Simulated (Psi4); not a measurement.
# CH3In (SMILES C[In]): TPSS/def2-SVPD (core potential)

What is the vertical ionisation energy of CH3In at TPSS/def2-SVPD (core potential)? 

Program for the calculation: Psi4 1.11.

4 further runs of the same task are left out: 4 that didn't finish.

**1. Starting point**

CH3In has 5 atoms, charge 0, and is taken as a singlet. SMILES: `C[In]`. The shape is that of a PBE0-D4/def2-TZVP optimisation.

Bond lengths: C1–In2 2.238 Å, C1–H3 1.096 Å, C1–H4 1.096 Å, C1–H5 1.096 Å. Angles: In2–C1–H3 111.3°, In2–C1–H4 111.3°, In2–C1–H5 111.3°, H3–C1–H4 107.6°, H3–C1–H5 107.6°, H4–C1–H5 107.6°.

**2. The energy at TPSS/def2-SVPD (core potential)**

calc.py reads:

```python
import psi4

psi4.set_memory(2200000000)
psi4.set_num_threads(1)
psi4.set_output_file('run.log', False)

mol = psi4.geometry("""
C     -0.182770     0.073150    -0.070580
In     1.772750    -0.709460     0.684610
H     -0.972960    -0.040920     0.680150
H     -0.502560    -0.460530    -0.972760
H     -0.114460     1.137770    -0.321410
units angstrom
symmetry c1
no_reorient
no_com
""")

psi4.set_options({
    'basis': 'def2-SVPD',
    'puream': True,
    'e_convergence': 1e-09,
    'd_convergence': 1e-08,
    'scf_type': 'pk',
    'dft_radial_points': 99,
    'dft_spherical_points': 590,
})

e_tot, wfn = psi4.energy('tpss', molecule=mol, return_wfn=True)
print('E =', round(e_tot, 9))
for k, v in sorted(psi4.core.scalar_variables().items()):
    print(f'{k:45s} {v:18.10f}')
```

Launch:

```
$ python calc.py
```

run.log:

```text
[...]
    !!!  WARNING: ECP capability is in beta. Please check occupations closely.  !!!
[...]
  Running in c1 symmetry.
[...]
  Nuclear repulsion =   51.184425989980888
[...]
  Multiplicity = 1
[...]
  Nalpha       = 15
  Nbeta        = 15
[...]
    Number of basis functions: 76
[...]
   @RKS iter   1:  -229.43350145263096   -5.25850e-01   1.24129e-02 DIIS/ADIIS
[...]
   @RKS iter  11:  -229.93474540891270   -5.09601e-11   3.89185e-09 DIIS
[...]
    Orbital Energies [Eh]
    ---------------------
    Doubly Occupied:
       1A     -9.961705     2A     -4.490946     3A     -2.927183
       4A     -2.927183     5A     -2.913700     6A     -0.674203
       7A     -0.674203     8A     -0.667045     9A     -0.663258
      10A     -0.663258    11A     -0.591391    12A     -0.335607
      13A     -0.335606    14A     -0.313165    15A     -0.166377
[...]
  @RKS Final Energy:  -229.93474540891270
   => Energetics <=
    Nuclear Repulsion Energy =             51.1844259899808876
    One-Electron Energy =                -489.8331116240915435
    Two-Electron Energy =                 231.8609564883537359
    DFT Exchange-Correlation Energy =     -23.1470162631557592
    Empirical Dispersion Energy =           0.0000000000000000
    VV10 Nonlocal Energy =                  0.0000000000000000
    Total Energy =                       -229.9347454089127041
[...]
 Multipole Moments:
 ------------------------------------------------------------------------------------
     Multipole            Electronic (a.u.)      Nuclear  (a.u.)        Total (a.u.)
 ------------------------------------------------------------------------------------
 L = 1.  Multiply by 2.5417464519 to convert [e a0] to [Debye]
 Dipole X            :        -65.2304220           65.2733136            0.0428915
 Dipole Y            :         26.1053517          -26.1225157           -0.0171640
 Dipole Z            :        -25.1910790           25.2076426            0.0165636
 Magnitude           :                                                    0.0490779
[...]
```

The script printed:

```text
E = -229.934745409
CURRENT ENERGY                                   -229.9347454089
CURRENT REFERENCE ENERGY                         -229.9347454089
DD SOLVATION ENERGY                                 0.0000000000
DFT FUNCTIONAL TOTAL ENERGY                      -229.9347454089
DFT TOTAL ENERGY                                 -229.9347454089
DFT VV10 ENERGY                                     0.0000000000
DFT XC ENERGY                                     -23.1470162632
GRID ELECTRONS ALPHA                               14.9999999006
GRID ELECTRONS BETA                                14.9999999006
GRID ELECTRONS TOTAL                               29.9999998012
NUCLEAR REPULSION ENERGY                           51.1844259900
ONE-ELECTRON ENERGY                              -489.8331116241
PCM POLARIZATION ENERGY                             0.0000000000
PE ENERGY                                           0.0000000000
SCF ITERATION ENERGY                             -229.9347454089
SCF ITERATIONS                                     11.0000000000
SCF TOTAL ENERGY                                 -229.9347454089
TWO-ELECTRON ENERGY                               231.8609564884
XC GRID RADIAL POINTS                              99.0000000000
XC GRID SPHERICAL POINTS                          590.0000000000
XC GRID TOTAL POINTS                           280114.0000000000
```

Wall time 59 s (1 thread of Intel Xeon at 2.50GHz (Skylake/Cascade Lake), shared host); peak memory 1 GiB.

**3. The doublet cation: energy and gradient at UTPSS/def2-SVPD (core potential)**

calc.py reads:

```python
import psi4

psi4.set_memory('2200 MB')
psi4.set_num_threads(1)
psi4.set_output_file('output.dat', False)

molecule = psi4.geometry("""
1 2
C     -0.182770     0.073150    -0.070580
In     1.772750    -0.709460     0.684610
H     -0.972960    -0.040920     0.680150
H     -0.502560    -0.460530    -0.972760
H     -0.114460     1.137770    -0.321410
symmetry c1
""")

options = {'basis': 'def2-SVPD', 'reference': 'uks', 'puream': True, 'e_convergence': 1e-09, 'd_convergence': 1e-08, 'scf_type': 'pk', 'dft_radial_points': 99, 'dft_spherical_points': 590, 'maxiter': 100}
psi4.set_options(options)

e, wfn = psi4.gradient('TPSS', molecule=molecule, return_wfn=True)
psi4.oeprop(wfn, 'QUADRUPOLE', 'MULLIKEN_CHARGES', 'MAYER_INDICES')
print('gradient / Eh bohr^-1')
print(e.np.round(6))
print(f'energy = {wfn.energy():.10f} Eh')
```

Launch:

```
$ python calc.py
```

output.dat, shortened:

```text
[...]
  Running in c1 symmetry.
[...]
  Nuclear repulsion =   51.184425989980873
[...]
  Multiplicity = 2
[...]
  Nalpha       = 15
  Nbeta        = 14
[...]
    Number of basis functions: 76
[...]
   @UKS iter   1:  -229.32918864328568   -4.03042e-01   1.01881e-02 ADIIS/DIIS
[...]
   @UKS iter  13:  -229.66316098019789   -1.19371e-12   2.98576e-09 DIIS
[...]
   @S^2 Observed:                7.573068956E-01
[...]
  @UKS Final Energy:  -229.66316098019789
   => Energetics <=
    Nuclear Repulsion Energy =             51.1844259899808733
    One-Electron Energy =                -482.1273969599242264
    Two-Electron Energy =                 224.1916757681195804
    DFT Exchange-Correlation Energy =     -22.9118657783741035
    Empirical Dispersion Energy =           0.0000000000000000
    VV10 Nonlocal Energy =                  0.0000000000000000
    Total Energy =                       -229.6631609801978868
[...]
  -Total Gradient:
     Atom            X                  Y                   Z
    ------   -----------------  -----------------  -----------------
       1        0.029290241151    -0.011718828660     0.011310436582
       2       -0.005745749740     0.002299399491    -0.002218942871
       3       -0.003563703797     0.005587767257    -0.011587919350
       4       -0.008112616744     0.009645842789     0.004397161361
       5       -0.011866532431    -0.005814517707    -0.001901747058
[...]
 Multipole Moments:
 ------------------------------------------------------------------------------------
     Multipole            Electronic (a.u.)      Nuclear  (a.u.)        Total (a.u.)
 ------------------------------------------------------------------------------------
 L = 1.  Multiply by 2.5417464519 to convert [e a0] to [Debye]
 Dipole X            :         21.5214078          -21.9500307           -0.4286229
 Dipole Y            :         -8.6129713            8.7845070            0.1715357
 Dipole Z            :          8.3112215           -8.4767504           -0.1655290
 Magnitude           :                                                    0.4904507
 L = 2.  Multiply by 1.3450342976 to convert [e a0^2] to [Debye ang]
 Quadrupole XX       :       -129.9380069          114.7591479          -15.1788591
 Quadrupole XY       :         42.5879953          -43.6909436           -1.1029482
[...]
  Mulliken Charges: (a.u.)
   Center  Symbol    Alpha    Beta     Spin     Total
[...]
```

On the terminal:

```text
gradient / Eh bohr^-1
[[ 0.02929  -0.011719  0.01131 ]
 [-0.005746  0.002299 -0.002219]
 [-0.003564  0.005588 -0.011588]
 [-0.008113  0.009646  0.004397]
 [-0.011867 -0.005815 -0.001902]]
energy = -229.6631609802 Eh
```

Run time: 2 min. Hardware: 1 thread of Intel Xeon at 2.50GHz (Skylake/Cascade Lake), shared host; peak memory 1 GiB.

**4. What came out**

At TPSS/def2-SVPD (core potential):

| quantity | value |
| --- | --- |
| singlet CH3In: total energy | -229.93475 Eh |
| singlet CH3In: dipole moment | 0.12 D |
| singlet CH3In: HOMO energy | -4.53 eV |
| singlet CH3In: LUMO energy | -2.00 eV |
| singlet CH3In: HOMO–LUMO gap | 2.53 eV |
| doublet cation: total energy | -229.66316 Eh |
| doublet cation: HOMO energy (highest over α and β) | -11.84 eV |
| doublet cation: LUMO energy (lowest over α and β) | -10.28 eV |
| doublet cation: ⟨S²⟩ | 0.757 |
| doublet cation: largest force on an atom | 1.723 eV/Å |
| vertical ionisation energy (to the doublet cation) | 7.390 eV |

In words: Removing an electron at fixed nuclei costs 7.39 eV (713 kJ/mol). The negative HOMO energy of the first species, 4.53 eV, lies 2.86 eV below that difference. Mulliken charges (doublet cation) run from -0.17 on C1 to +0.86 on In2; in a basis this large or diffuse they mean little.
